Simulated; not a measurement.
# GeH3OS: the cost of one run

Program: an electronic-structure code through its Python package. Level of theory: Hartree-Fock/def2-SVP. These are calculated values, not measurements.

### Step 1. Starting point

Bond lengths: O1–Ge2 1.796 Å, Ge2–S3 2.206 Å, O1–H4 0.997 Å, Ge2–H5 1.567 Å, Ge2–H6 1.551 Å. Angles: O1–Ge2–S3 111.1°, O1–Ge2–H5 108.5°, O1–Ge2–H6 108.7°, S3–Ge2–H5 109.5°, S3–Ge2–H6 109.5°, H5–Ge2–H6 109.5°, Ge2–O1–H4 99.6°.

No structure file is read: the coordinates are typed or built in the script.

### Step 2. The code

Input file run_scan.py:

```python
# -*- coding: utf-8 -*-
import warnings

import dft as az
import numpy as np

BASIS_SET = 'def2-SVP'
FUNCTIONAL = 'hf'

GEOMETRY = '''
O    -0.60540   -1.36110    0.06890
Ge    0.31300    0.18010    0.15930
S    -1.04850    1.91560    0.17470
H    -1.03990   -1.24400   -0.82120
H     1.26030    0.26810   -1.08540
H     1.16250    0.17730    1.45750
'''

warnings.simplefilter('ignore', az.DeckWarning)

mol = az.Crystal.molecule()
for line in GEOMETRY.strip().splitlines():
    symbol, *xyz = line.split()
    mol = mol.atom(symbol, [float(v) for v in xyz])

symbols = [site.symbol for site in mol.cartesian_sites]
start = np.array([site.position_ang for site in mol.cartesian_sites])
axis = (start[3] - start[0]) / np.linalg.norm(start[3] - start[0])
moving = [3]
lengths, energies = [0.878, 0.918, 0.957, 0.997, 1.037, 1.077, 1.117, 1.177], []
for length in lengths:
    xyz = start.copy()
    xyz[moving] += (length - np.linalg.norm(start[3] - start[0])) * axis
    point = az.Crystal.molecule()
    for symbol, xyz in zip(symbols, xyz):
        point = point.atom(symbol, xyz.tolist())
    setup = point.calculation().basis(gaussian=BASIS_SET).functional(FUNCTIONAL).spin('collinear', total=1)
    rep = setup.run(threads=1).report
    energies.append(rep['free_energy_ev'])
    print(f'r = {length:6.3f} A  E = {energies[-1]:.5f} eV  <S^2> = {abs(rep["mean_field"]["state"]["spin_squared"]):.3f}')

fit = np.polynomial.Polynomial.fit(lengths, np.array(energies) - min(energies), 4).convert()
roots = [r.real for r in fit.deriv().roots() if abs(r.imag) < 1e-9 and fit.deriv(2)(r.real) > 0]
r_e = min(roots, key=lambda r: abs(r - lengths[int(np.argmin(energies))]))
print(f'minimum of the fit at {r_e:.4f} A, force constant {fit.deriv(2)(r_e):.2f} eV/A^2')
```

### Step 3. Launch

Started as:

```console
python run_scan.py
```

Q: Estimate wall time and peak memory on 1 thread of Intel Xeon 6975P-C (Granite Rapids), shared host.

About 26 s, with a peak of 0.33 GiB.
